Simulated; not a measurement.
# WS2: the cost of one run

Method: DFT PBE+D3(BJ), scalar-relativistic, plane waves, PAW.

6 further runs of the same task are left out: 2 that didn't finish, 4 set aside as unsound or not needed.

### 1 Starting point

The structure is hexagonal, space group P-6m2 (No. 187). The conventional cell has a = 3.160 Å, b = 3.160 Å, c = 32.000 Å, α = 90.00°, β = 90.00°, γ = 120.00°. W (site symmetry -6m2) is surrounded by 6 S at 2.41 Å. S (site symmetry 3m) has 3 W at 2.41 Å in its first shell of neighbours.

As a file:

```cif
data_structure
_symmetry_space_group_name_H-M 'P-6m2'
_symmetry_Int_Tables_number 187
_cell_length_a 3.1596
_cell_length_b 3.1596
_cell_length_c 32.0000
_cell_angle_alpha 90.000
_cell_angle_beta 90.000
_cell_angle_gamma 120.000
_cell_volume 276.66
loop_
_atom_site_label
_atom_site_type_symbol
_atom_site_symmetry_multiplicity
_atom_site_Wyckoff_symbol
_atom_site_fract_x
_atom_site_fract_y
_atom_site_fract_z
_atom_site_occupancy
W1 W 1 b 0.00000 0.00000 0.50000 1
S1 S 2 h 0.33333 0.66667 0.54925 1
```

This sheet was relaxed beforehand with the same method; its gap on the mesh is 1.92 eV.

### 3 Setting up the map

Atoms count from 1 in the order of the input.

The upper layer of a bilayer is slid over the lower one; relaxed at each slide: the heights of all atoms; the origin of the map has S6 above S2.

- slide of the upper layer along the first cell vector, from S6 above S2: 6 values from 0.000 to 0.833, periodic
- slide of the upper layer along the second cell vector, from S6 above S2: 6 values from 0.000 to 0.833, periodic

Relaxed at each point: the heights of all atoms. Points are written as (first, second).

The two vectors of the plane (Å): (3.160, 0.000, 0.000); (-1.580, 2.736, 0.000).

(The set-up runs are not shown.)

### 4 Point (0/6, 0/6) of the map's two axes

input.yaml

```yaml
crystal:
  lattice:
    - [3.1595943651, 0.0, 0.0]
    - [-1.5797971825, 2.7362889858, 0.0]
    - [0.0, 0.0, 23.8037626951]
  atoms:
    - { symbol: W, position: [0.0, 0.0, 0.2552512706] }
    - { symbol: S, position: [0.3333333333, 0.6666666667, 0.3214567985] }
    - { symbol: S, position: [0.3333333333, 0.6666666667, 0.1890457428] }
    - { symbol: W, position: [0.6666666667, 1.3333333333, 0.5364203208] }
    - { symbol: S, position: [0.3333333333, 0.6666666667, 0.6026258486] }
    - { symbol: S, position: [0.3333333333, 0.6666666667, 0.470214793] }
basis:
  ecutwfc: 420
kpoints:
  mp_grid: { grid: [9, 9, 1] }
hamiltonian:
  xc: pbe
  pseudopotentials: { kind: paw, paw: { folder: soft_1 } }
  dispersion: d3bj
scf:
  occupations: { method: gaussian, width: 0.05 }
output:
  forces: true
  eigenvalues: true
relax:
  adjacent_minimum: "off"
  f_tol: 0.003
  max_steps: 20
  constraints: [{ site: 2 }, { sites: [0, 1, 3, 4, 5], fix: xy }]
efield:
  axis: 3
  dipole_correction: true
  ramp_width: 0.04
```

Launch:

```sh
> dft run input.yaml --threads 1 --pin off --max-ram 3072MiB --backend cpu --events-out ev --progress --plain --runs-dir out
```

Q: Estimate wall time and peak memory on 1 thread of Arm Neoverse V2, shared host.

About 36 s, with a peak of 0.39 GiB.
